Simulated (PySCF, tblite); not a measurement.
# CoCl₃ (quintet): changes of charge, part 3 of 4

tblite 0.8.0 and PySCF 2.14.0. Atoms count from 0. The steps go on from the part before.

## (20) Single point (CoCl3+ (sextet)): BP86-D3(BJ)/ma-def2-SVP in N,N-dimethylformamide

Geometry: BP86-D3(BJ)/def2-SVP.

The job: settings as JSON, then the geometry in Å.

```
{"job": {"kind": "sp", "xc": "BP86", "basis": "ma-def2-SVP", "d3": "d3bj", "grid": 2, "solvent": "N,N-dimethylformamide"}, "charge": 1, "multiplicity": 6}
Co    -0.004231     0.019272     0.279189
Cl     2.073944    -0.170120    -0.034360
Cl    -0.891221     1.877003    -0.193900
Cl    -1.141941    -1.705282    -0.144292
```

Log:

```text
final grid: 48528 points
cycle   1  E = -2762.9059200074  dE =  4.145e-02  |g| = 3.400e-01  |ddm| = 2.609e-01
cycle   2  E = -2759.4913823763  dE =  3.415e+00  |g| = 2.811e+00  |ddm| = 2.071e+00
cycle   3  E = -2762.8929741015  dE = -3.402e+00  |g| = 4.019e-01  |ddm| = 1.820e+00
cycle   4  E = -2762.9420322848  dE = -4.906e-02  |g| = 1.393e-01  |ddm| = 1.698e-01
cycle   5  E = -2762.9445702195  dE = -2.538e-03  |g| = 1.043e-01  |ddm| = 4.050e-02
cycle   6  E = -2762.9467586718  dE = -2.188e-03  |g| = 6.845e-02  |ddm| = 5.149e-02
cycle   7  E = -2762.9484337164  dE = -1.675e-03  |g| = 1.059e-02  |ddm| = 4.061e-02
cycle   8  E = -2762.9484718014  dE = -3.809e-05  |g| = 1.117e-03  |ddm| = 5.672e-03
cycle   9  E = -2762.9484718872  dE = -8.585e-08  |g| = 5.250e-04  |ddm| = 9.973e-04
cycle  10  E = -2762.9484719959  dE = -1.087e-07  |g| = 3.501e-04  |ddm| = 4.014e-04
cycle  11  E = -2762.9484720440  dE = -4.810e-08  |g| = 8.959e-06  |ddm| = 2.744e-04
cycle  12  E = -2762.9484720441  dE = -4.184e-11  |g| = 3.250e-06  |ddm| = 1.610e-05
converged SCF energy = -2762.9484720441
```

Wall time 6.7 s (1 thread of Arm Neoverse N1, shared host).

## (21) Changes of charge: BP86-D3(BJ)/ma-def2-SVP

This step combines the energies above: geometries from BP86-D3(BJ)/def2-SVP, zero-point and thermal terms from GFN2-xTB.

The job: settings as JSON, then the geometry in Å.

```
{"job": {"kind": "rx", "dirs": [1], "deep": 3, "geom": {"xc": "BP86", "basis": "def2-SVP", "d3": "d3bj", "grid": 1}, "level": {"xc": "BP86", "basis": "ma-def2-SVP", "d3": "d3bj", "solvents": ["N,N-dimethylformamide"]}}, "charge": 0, "multiplicity": 5}
Co    -0.005486    -0.000073    -0.010111
Cl     2.110374    -0.075311     0.002258
Cl    -0.965227     1.888175     0.008576
Cl    -1.122153    -1.800937    -0.049282
```

Output (the driver's rows laid out field by field):

```text
ionisation and electron attachment, BP86-D3(BJ)/ma-def2-SVP // BP86-D3(BJ)/def2-SVP

row 1
  change                  oxidation
  charge                  1
  multiplicity            4
  vertical_ev             10.683
  vertical_s2             3.799
  formula                 Cl3Co
  kept                    yes
  pieces                  1
  point_group             C2v
  adiabatic_electronic_ev 10.4986
  adiabatic_ev            10.5175
  free_energy_ev          10.5088
  s2                      3.777
  bonds_moved             0 1 2.117 2.042; 0 3 2.119 2.054; 0 2 2.118 2.055
  spin_on                 0 Co 1.911; 1 Cl 0.385; 2 Cl 0.353; 3 Cl 0.352
  charge_moved            1 Cl 0.382; 3 Cl 0.328; 2 Cl 0.325
  vertical_back_ev        10.2544
  relaxation_parent_ev    0.2442
  relaxation_ion_ev       0.1845
  reorganisation_ev       0.4287
  solution                solvent N,N-dimethylformamide, absolute_potential_v 8.2261, solvation_parent_kj -5.01, solvation_ion_kj -225.26

row 2
  change                  oxidation
  charge                  1
  multiplicity            6
  vertical_ev             10.7023
  vertical_s2             8.755
  formula                 Cl3Co
  kept                    yes
  pieces                  1
  point_group             C3v
  adiabatic_electronic_ev 10.6701
  adiabatic_ev            10.658
  free_energy_ev          10.6274
  s2                      8.755
  bonds_moved             0 3 2.119 2.109; 0 1 2.117 2.11; 0 2 2.118 2.112
  spin_on                 0 Co 2.712; 3 Cl 0.765; 1 Cl 0.763; 2 Cl 0.76
  charge_moved            3 Cl 0.301; 2 Cl 0.298; 1 Cl 0.297; 0 Co 0.104
  vertical_back_ev        10.5483
  relaxation_parent_ev    0.1217
  relaxation_ion_ev       0.0322
  reorganisation_ev       0.1539
  solution                solvent N,N-dimethylformamide, absolute_potential_v 8.2642, solvation_parent_kj -5.01, solvation_ion_kj -233.02
```

Run time: 26 min. Hardware: 1 thread of Arm Neoverse N1, shared host.

Energy taken up on oxidation, or given off on reduction (eV; adiabatic with zero-point energy):

```tsv
change	product	vertical	adiabatic	free energy	reorganisation	⟨S²⟩
oxidation (multiplicity 4)	Cl3Co, multiplicity 4	10.68	10.52	10.51	0.43	3.78
oxidation (multiplicity 6)	Cl3Co, multiplicity 6	10.70	10.66	10.63	0.15	8.76
```

On oxidation to multiplicity 4 charge changes most on Cl1 (+0.38 e), Cl3 (+0.33 e), Cl2 (+0.33 e); the spin sits on Co0 (1.91), Cl1 (0.39), Cl2 (0.35); the bond Co0–Cl1 goes from 2.117 to 2.042 Å; the absolute potential is 8.23 V in N,N-dimethylformamide.

On oxidation to multiplicity 6 charge changes most on Cl3 (+0.30 e), Cl2 (+0.30 e), Cl1 (+0.30 e); the spin sits on Co0 (2.71), Cl3 (0.77), Cl1 (0.76); the bond Co0–Cl3 goes from 2.119 to 2.109 Å; the absolute potential is 8.26 V in N,N-dimethylformamide.

## (22) Single point (CoCl₃ (quintet)): BLYP-D3(BJ)/ma-def2-SVP

Geometry: BP86-D3(BJ)/def2-SVP.

The job: settings as JSON, then the geometry in Å.

```
{"job": {"kind": "sp", "xc": "BLYP", "basis": "ma-def2-SVP", "d3": "d3bj", "grid": 2}, "charge": 0, "multiplicity": 5}
Co    -0.005486    -0.000073    -0.010111
Cl     2.110374    -0.075311     0.002258
Cl    -0.965227     1.888175     0.008576
Cl    -1.122153    -1.800937    -0.049282
```

Log:

```text
coarse grid: 26512 points
cycle   1  E = -2742.3025599510  dE =  1.982e+01  |g| = 3.915e+00  |ddm| = 2.765e+01
cycle   2  E = -2706.4864366033  dE =  3.582e+01  |g| = 5.736e+00  |ddm| = 3.132e+01
cycle   3  E = -2756.1656583821  dE = -4.968e+01  |g| = 3.503e+00  |ddm| = 1.547e+01
cycle   4  E = -2762.5607433473  dE = -6.395e+00  |g| = 1.007e+00  |ddm| = 2.965e+00
cycle   5  E = -2762.4278193740  dE =  1.329e-01  |g| = 1.173e+00  |ddm| = 2.778e+00
cycle   6  E = -2762.6863514070  dE = -2.585e-01  |g| = 8.875e-01  |ddm| = 1.151e+00
cycle   7  E = -2762.8020436498  dE = -1.157e-01  |g| = 6.773e-01  |ddm| = 4.890e-01
cycle   8  E = -2762.8173332141  dE = -1.529e-02  |g| = 4.741e-01  |ddm| = 9.793e-01
cycle   9  E = -2762.9510480981  dE = -1.337e-01  |g| = 2.030e-01  |ddm| = 8.663e-01
cycle  10  E = -2762.9576318377  dE = -6.584e-03  |g| = 1.570e-01  |ddm| = 4.368e-01
cycle  11  E = -2762.9715763339  dE = -1.394e-02  |g| = 1.168e-01  |ddm| = 2.688e-01
cycle  12  E = -2762.9768269417  dE = -5.251e-03  |g| = 2.456e-02  |ddm| = 1.018e-01
cycle  13  E = -2762.9770986933  dE = -2.718e-04  |g| = 3.596e-03  |ddm| = 3.052e-02
cycle  14  E = -2762.9771049470  dE = -6.254e-06  |g| = 1.032e-03  |ddm| = 4.693e-03
final grid: 48528 points
cycle  15  E = -2762.9770582931  dE =  1.060e-05  |g| = 4.015e-03  |ddm| = 7.732e-03
cycle  16  E = -2762.9768080112  dE =  2.503e-04  |g| = 2.311e-02  |ddm| = 2.788e-02
cycle  17  E = -2762.9770092302  dE = -2.012e-04  |g| = 1.166e-02  |ddm| = 2.194e-02
cycle  18  E = -2762.9770698799  dE = -6.065e-05  |g| = 1.410e-04  |ddm| = 9.986e-03
cycle  19  E = -2762.9770698912  dE = -1.128e-08  |g| = 2.518e-05  |ddm| = 2.735e-04
cycle  20  E = -2762.9770698912  dE =  2.274e-11  |g| = 3.485e-05  |ddm| = 1.164e-04
converged SCF energy = -2762.9770698912
```

Run time: 2 min. Hardware: 1 thread of Arm Neoverse N1, shared host.

## (23) Single point (CoCl3+ (quartet)): BLYP-D3(BJ)/ma-def2-SVP

Geometry: BP86-D3(BJ)/def2-SVP, that of another charge or spin state.

The job: settings as JSON, then the geometry in Å.

```
{"job": {"kind": "sp", "xc": "BLYP", "basis": "ma-def2-SVP", "d3": "d3bj", "grid": 2}, "charge": 1, "multiplicity": 4}
Co    -0.005486    -0.000073    -0.010111
Cl     2.110374    -0.075311     0.002258
Cl    -0.965227     1.888175     0.008576
Cl    -1.122153    -1.800937    -0.049282
```

Log:

```text
coarse grid: 26512 points
cycle   1  E = -2741.8467890728  dE =  2.027e+01  |g| = 3.903e+00  |ddm| = 6.176e+00
cycle   2  E = -2706.7334162916  dE =  3.511e+01  |g| = 5.715e+00  |ddm| = 1.631e+01
cycle   3  E = -2754.8368744623  dE = -4.810e+01  |g| = 3.589e+00  |ddm| = 1.452e+01
cycle   4  E = -2759.4139667350  dE = -4.577e+00  |g| = 1.889e+00  |ddm| = 3.437e+00
cycle   5  E = -2757.8315707168  dE =  1.582e+00  |g| = 2.611e+00  |ddm| = 5.169e+00
cycle   6  E = -2761.9951255237  dE = -4.164e+00  |g| = 9.968e-01  |ddm| = 4.360e+00
cycle   7  E = -2762.1191792029  dE = -1.241e-01  |g| = 1.083e+00  |ddm| = 1.764e+00
cycle   8  E = -2762.2819122723  dE = -1.627e-01  |g| = 8.128e-01  |ddm| = 9.631e-01
cycle   9  E = -2762.3020133991  dE = -2.010e-02  |g| = 7.201e-01  |ddm| = 1.050e+00
cycle  10  E = -2762.4253480056  dE = -1.233e-01  |g| = 5.481e-01  |ddm| = 1.151e+00
cycle  11  E = -2762.5410923553  dE = -1.157e-01  |g| = 3.800e-01  |ddm| = 8.817e-01
cycle  12  E = -2762.5780013036  dE = -3.691e-02  |g| = 2.263e-01  |ddm| = 2.227e-01
cycle  13  E = -2762.5673326360  dE =  1.067e-02  |g| = 2.571e-01  |ddm| = 2.230e-01
cycle  14  E = -2762.5843694772  dE = -1.704e-02  |g| = 1.722e-01  |ddm| = 1.919e-01
cycle  15  E = -2762.5933724662  dE = -9.003e-03  |g| = 6.248e-02  |ddm| = 1.039e-01
cycle  16  E = -2762.5946531808  dE = -1.281e-03  |g| = 1.642e-02  |ddm| = 6.923e-02
cycle  17  E = -2762.5948159011  dE = -1.627e-04  |g| = 6.216e-03  |ddm| = 5.178e-02
cycle  18  E = -2762.5948710107  dE = -5.511e-05  |g| = 2.857e-03  |ddm| = 4.932e-02
cycle  19  E = -2762.5949141550  dE = -4.314e-05  |g| = 3.057e-03  |ddm| = 8.337e-02
cycle  20  E = -2762.5949534939  dE = -3.934e-05  |g| = 1.968e-03  |ddm| = 8.892e-02
cycle  21  E = -2762.5949666507  dE = -1.316e-05  |g| = 1.420e-03  |ddm| = 4.658e-02
cycle  22  E = -2762.5949768943  dE = -1.024e-05  |g| = 1.175e-03  |ddm| = 5.508e-02
cycle  23  E = -2762.5949818875  dE = -4.993e-06  |g| = 1.477e-03  |ddm| = 6.060e-02
final grid: 48528 points
cycle  24  E = -2762.5947914863  dE =  1.454e-04  |g| = 2.104e-02  |ddm| = 1.223e-02
cycle  25  E = -2762.5664409333  dE =  2.835e-02  |g| = 2.894e-01  |ddm| = 1.595e-01
cycle  26  E = -2762.5949271131  dE = -2.849e-02  |g| = 4.689e-03  |ddm| = 1.504e-01
cycle  27  E = -2762.5949338033  dE = -6.690e-06  |g| = 3.382e-03  |ddm| = 5.962e-03
cycle  28  E = -2762.5949361294  dE = -2.326e-06  |g| = 1.682e-03  |ddm| = 4.083e-03
cycle  29  E = -2762.5949384462  dE = -2.317e-06  |g| = 2.564e-04  |ddm| = 3.160e-03
cycle  30  E = -2762.5949385217  dE = -7.551e-08  |g| = 1.302e-04  |ddm| = 1.506e-03
cycle  31  E = -2762.5949386133  dE = -9.162e-08  |g| = 8.717e-05  |ddm| = 4.487e-03
cycle  32  E = -2762.5949386659  dE = -5.260e-08  |g| = 4.532e-05  |ddm| = 5.452e-03
cycle  33  E = -2762.5949386698  dE = -3.870e-09  |g| = 4.734e-05  |ddm| = 1.448e-03
converged SCF energy = -2762.5949386698
```

It took 3.2 min on 1 thread of Arm Neoverse N1, shared host.

## (24) Single point (CoCl3 (quintet)): BLYP-D3(BJ)/ma-def2-SVP

Geometry: BP86-D3(BJ)/def2-SVP, that of another charge or spin state.

The job: settings as JSON, then the geometry in Å.

```
{"job": {"kind": "sp", "xc": "BLYP", "basis": "ma-def2-SVP", "d3": "d3bj", "grid": 2}, "charge": 0, "multiplicity": 5}
Co    -0.131692     0.010668    -0.023968
Cl     1.910088    -0.026214    -0.020253
Cl    -0.851850     1.934901    -0.024390
Cl    -0.890663    -1.897896    -0.025530
```

Log:

```text
coarse grid: 26512 points
cycle   1  E = -2742.4074506551  dE =  1.980e+01  |g| = 3.992e+00  |ddm| = 3.087e+01
cycle   2  E = -2708.6049615914  dE =  3.380e+01  |g| = 5.991e+00  |ddm| = 3.512e+01
cycle   3  E = -2755.4269651529  dE = -4.682e+01  |g| = 3.611e+00  |ddm| = 1.723e+01
cycle   4  E = -2761.1607171335  dE = -5.734e+00  |g| = 1.605e+00  |ddm| = 3.208e+00
cycle   5  E = -2759.3587701850  dE =  1.802e+00  |g| = 2.390e+00  |ddm| = 4.576e+00
cycle   6  E = -2762.7171061181  dE = -3.358e+00  |g| = 5.804e-01  |ddm| = 3.792e+00
cycle   7  E = -2762.8007165093  dE = -8.361e-02  |g| = 6.090e-01  |ddm| = 1.035e+00
cycle   8  E = -2762.8599364390  dE = -5.922e-02  |g| = 4.697e-01  |ddm| = 3.976e-01
cycle   9  E = -2762.8776531632  dE = -1.772e-02  |g| = 4.136e-01  |ddm| = 3.187e-01
cycle  10  E = -2762.9070775887  dE = -2.942e-02  |g| = 2.277e-01  |ddm| = 7.522e-01
cycle  11  E = -2762.9137186561  dE = -6.641e-03  |g| = 2.961e-01  |ddm| = 1.094e+00
cycle  12  E = -2762.9481954782  dE = -3.448e-02  |g| = 1.592e-01  |ddm| = 3.699e-01
cycle  13  E = -2762.9475226876  dE =  6.728e-04  |g| = 1.754e-01  |ddm| = 1.446e-01
cycle  14  E = -2762.9508572368  dE = -3.335e-03  |g| = 1.437e-01  |ddm| = 7.683e-02
cycle  15  E = -2762.9509020326  dE = -4.480e-05  |g| = 1.544e-01  |ddm| = 8.614e-02
cycle  16  E = -2762.9609373411  dE = -1.004e-02  |g| = 5.659e-02  |ddm| = 1.407e-01
cycle  17  E = -2762.9620373231  dE = -1.100e-03  |g| = 6.035e-02  |ddm| = 1.583e-01
cycle  18  E = -2762.9649581361  dE = -2.921e-03  |g| = 1.195e-02  |ddm| = 1.905e-01
cycle  19  E = -2762.9654889794  dE = -5.308e-04  |g| = 1.015e-02  |ddm| = 1.717e-01
cycle  20  E = -2762.9655803844  dE = -9.141e-05  |g| = 2.696e-03  |ddm| = 3.214e-02
cycle  21  E = -2762.9656059729  dE = -2.559e-05  |g| = 1.569e-03  |ddm| = 3.653e-02
cycle  22  E = -2762.9656091346  dE = -3.162e-06  |g| = 9.389e-04  |ddm| = 1.150e-02
final grid: 48528 points
cycle  23  E = -2762.9655607282  dE =  6.023e-06  |g| = 3.120e-03  |ddm| = 6.404e-03
cycle  24  E = -2762.9654469693  dE =  1.138e-04  |g| = 1.536e-02  |ddm| = 2.074e-02
cycle  25  E = -2762.9655377893  dE = -9.082e-05  |g| = 8.515e-03  |ddm| = 1.607e-02
cycle  26  E = -2762.9655677071  dE = -2.992e-05  |g| = 9.372e-05  |ddm| = 7.030e-03
cycle  27  E = -2762.9655677275  dE = -2.048e-08  |g| = 6.362e-05  |ddm| = 5.670e-04
cycle  28  E = -2762.9655677399  dE = -1.233e-08  |g| = 1.007e-04  |ddm| = 9.356e-04
cycle  29  E = -2762.9655677500  dE = -1.016e-08  |g| = 2.470e-05  |ddm| = 5.266e-04
cycle  30  E = -2762.9655677506  dE = -5.512e-10  |g| = 4.632e-06  |ddm| = 7.029e-05
converged SCF energy = -2762.9655677506
```

Wall time 2.1 min (1 thread of Arm Neoverse N1, shared host).

## (25) Single point (CoCl₃+ (quartet)): BLYP-D3(BJ)/ma-def2-SVP

Geometry: BP86-D3(BJ)/def2-SVP.

The job: settings as JSON, then the geometry in Å.

```
{"job": {"kind": "sp", "xc": "BLYP", "basis": "ma-def2-SVP", "d3": "d3bj", "grid": 2}, "charge": 1, "multiplicity": 4}
Co    -0.131692     0.010668    -0.023968
Cl     1.910088    -0.026214    -0.020253
Cl    -0.851850     1.934901    -0.024390
Cl    -0.890663    -1.897896    -0.025530
```

Log:

```text
coarse grid: 26512 points
cycle   1  E = -2741.7705347040  dE =  2.044e+01  |g| = 4.012e+00  |ddm| = 3.082e+01
cycle   2  E = -2708.6820858256  dE =  3.309e+01  |g| = 5.948e+00  |ddm| = 3.482e+01
cycle   3  E = -2754.7344040664  dE = -4.605e+01  |g| = 3.634e+00  |ddm| = 1.664e+01
cycle   4  E = -2759.4889101196  dE = -4.755e+00  |g| = 1.931e+00  |ddm| = 3.534e+00
cycle   5  E = -2758.1334356349  dE =  1.355e+00  |g| = 2.587e+00  |ddm| = 4.853e+00
cycle   6  E = -2762.1281275719  dE = -3.995e+00  |g| = 7.715e-01  |ddm| = 3.960e+00
cycle   7  E = -2761.6049784981  dE =  5.231e-01  |g| = 1.148e+00  |ddm| = 1.918e+00
cycle   8  E = -2762.3923264066  dE = -7.873e-01  |g| = 6.333e-01  |ddm| = 1.886e+00
cycle   9  E = -2762.4750454789  dE = -8.272e-02  |g| = 5.557e-01  |ddm| = 1.041e+00
cycle  10  E = -2762.5283367090  dE = -5.329e-02  |g| = 2.533e-01  |ddm| = 6.625e-01
cycle  11  E = -2762.5087445995  dE =  1.959e-02  |g| = 2.957e-01  |ddm| = 1.255e+00
cycle  12  E = -2762.5661247955  dE = -5.738e-02  |g| = 2.181e-01  |ddm| = 1.126e+00
cycle  13  E = -2762.5622130513  dE =  3.912e-03  |g| = 2.998e-01  |ddm| = 6.220e-01
cycle  14  E = -2762.5578893155  dE =  4.324e-03  |g| = 3.180e-01  |ddm| = 3.663e-02
cycle  15  E = -2762.5610086744  dE = -3.119e-03  |g| = 3.141e-01  |ddm| = 2.191e-01
cycle  16  E = -2762.5554801016  dE =  5.529e-03  |g| = 3.324e-01  |ddm| = 8.477e-02
cycle  17  E = -2762.5557412724  dE = -2.612e-04  |g| = 3.307e-01  |ddm| = 4.697e-03
cycle  18  E = -2762.5891141634  dE = -3.337e-02  |g| = 1.277e-01  |ddm| = 1.569e-01
cycle  19  E = -2762.5959590369  dE = -6.845e-03  |g| = 4.865e-02  |ddm| = 1.856e-01
cycle  20  E = -2762.5980952493  dE = -2.136e-03  |g| = 2.407e-02  |ddm| = 1.907e-01
cycle  21  E = -2762.5983396032  dE = -2.444e-04  |g| = 2.209e-02  |ddm| = 8.214e-02
cycle  22  E = -2762.5990012830  dE = -6.617e-04  |g| = 5.147e-03  |ddm| = 1.089e-01
cycle  23  E = -2762.5990826594  dE = -8.138e-05  |g| = 4.218e-03  |ddm| = 4.429e-02
cycle  24  E = -2762.5991376308  dE = -5.497e-05  |g| = 2.384e-03  |ddm| = 4.775e-02
cycle  25  E = -2762.5991508471  dE = -1.322e-05  |g| = 9.647e-04  |ddm| = 3.065e-02
cycle  26  E = -2762.5991518696  dE = -1.023e-06  |g| = 3.259e-04  |ddm| = 5.911e-03
final grid: 48528 points
cycle  27  E = -2762.5991134429  dE =  3.188e-06  |g| = 3.104e-03  |ddm| = 2.290e-03
cycle  28  E = -2762.5985863305  dE =  5.271e-04  |g| = 4.026e-02  |ddm| = 2.267e-02
cycle  29  E = -2762.5991140832  dE = -5.278e-04  |g| = 1.823e-03  |ddm| = 2.062e-02
cycle  30  E = -2762.5991167278  dE = -2.645e-06  |g| = 1.511e-04  |ddm| = 2.717e-03
cycle  31  E = -2762.5991167266  dE =  1.259e-09  |g| = 1.611e-04  |ddm| = 4.277e-04
cycle  32  E = -2762.5991167472  dE = -2.068e-08  |g| = 3.028e-05  |ddm| = 2.755e-04
cycle  33  E = -2762.5991167499  dE = -2.669e-09  |g| = 2.003e-05  |ddm| = 3.322e-04
converged SCF energy = -2762.5991167499
```

Run time: 2.9 min. Hardware: 1 thread of Arm Neoverse N1, shared host.

## (26) Single point (CoCl₃ (quintet)): BLYP-D3(BJ)/ma-def2-SVP in N,N-dimethylformamide

Geometry: BP86-D3(BJ)/def2-SVP.

The job: settings as JSON, then the geometry in Å.

```
{"job": {"kind": "sp", "xc": "BLYP", "basis": "ma-def2-SVP", "d3": "d3bj", "grid": 2, "solvent": "N,N-dimethylformamide"}, "charge": 0, "multiplicity": 5}
Co    -0.005486    -0.000073    -0.010111
Cl     2.110374    -0.075311     0.002258
Cl    -0.965227     1.888175     0.008576
Cl    -1.122153    -1.800937    -0.049282
```

Log:

```text
final grid: 48528 points
cycle   1  E = -2762.9755973294  dE =  3.280e-03  |g| = 9.238e-02  |ddm| = 1.183e-01
cycle   2  E = -2762.4416215318  dE =  5.340e-01  |g| = 1.265e+00  |ddm| = 7.529e-01
cycle   3  E = -2762.9761577388  dE = -5.345e-01  |g| = 8.641e-02  |ddm| = 6.347e-01
cycle   4  E = -2762.9790742325  dE = -2.916e-03  |g| = 7.540e-03  |ddm| = 5.650e-02
cycle   5  E = -2762.9790901439  dE = -1.591e-05  |g| = 3.341e-03  |ddm| = 3.176e-03
cycle   6  E = -2762.9790941290  dE = -3.985e-06  |g| = 8.944e-04  |ddm| = 1.764e-03
cycle   7  E = -2762.9790944644  dE = -3.355e-07  |g| = 1.566e-04  |ddm| = 8.008e-04
cycle   8  E = -2762.9790944783  dE = -1.388e-08  |g| = 5.991e-06  |ddm| = 2.096e-04
cycle   9  E = -2762.9790944783  dE =  2.319e-11  |g| = 7.811e-06  |ddm| = 1.343e-05
converged SCF energy = -2762.9790944783
```

Run time: 5.2 s. Hardware: 1 thread of Arm Neoverse N1, shared host.

## (27) Single point (CoCl3+ (quartet)): BLYP-D3(BJ)/ma-def2-SVP in N,N-dimethylformamide

Geometry: BP86-D3(BJ)/def2-SVP.

The job: settings as JSON, then the geometry in Å.

```
{"job": {"kind": "sp", "xc": "BLYP", "basis": "ma-def2-SVP", "d3": "d3bj", "grid": 2, "solvent": "N,N-dimethylformamide"}, "charge": 1, "multiplicity": 4}
Co    -0.131692     0.010668    -0.023968
Cl     1.910088    -0.026214    -0.020253
Cl    -0.851850     1.934901    -0.024390
Cl    -0.890663    -1.897896    -0.025530
```

Log:

```text
final grid: 48528 points
cycle   1  E = -2762.6716537605  dE =  1.311e-02  |g| = 1.962e-01  |ddm| = 1.779e-01
cycle   2  E = -2760.9078722431  dE =  1.764e+00  |g| = 2.217e+00  |ddm| = 1.335e+00
cycle   3  E = -2762.6823272976  dE = -1.774e+00  |g| = 8.815e-02  |ddm| = 1.176e+00
cycle   4  E = -2762.6846138882  dE = -2.287e-03  |g| = 3.433e-02  |ddm| = 1.082e-01
cycle   5  E = -2762.6852537823  dE = -6.399e-04  |g| = 1.407e-02  |ddm| = 5.448e-02
cycle   6  E = -2762.6853593685  dE = -1.056e-04  |g| = 2.414e-03  |ddm| = 1.767e-02
cycle   7  E = -2762.6853592803  dE =  8.820e-08  |g| = 2.108e-03  |ddm| = 3.198e-03
cycle   8  E = -2762.6853609303  dE = -1.650e-06  |g| = 1.311e-03  |ddm| = 2.403e-03
cycle   9  E = -2762.6853614774  dE = -5.471e-07  |g| = 3.935e-04  |ddm| = 6.923e-04
cycle  10  E = -2762.6853615271  dE = -4.963e-08  |g| = 1.185e-04  |ddm| = 3.540e-04
cycle  11  E = -2762.6853615314  dE = -4.340e-09  |g| = 3.401e-05  |ddm| = 7.058e-05
converged SCF energy = -2762.6853615314
```

Run time: 6.2 s. Hardware: 1 thread of Arm Neoverse N1, shared host.

(Continued in part 4 of 4.)
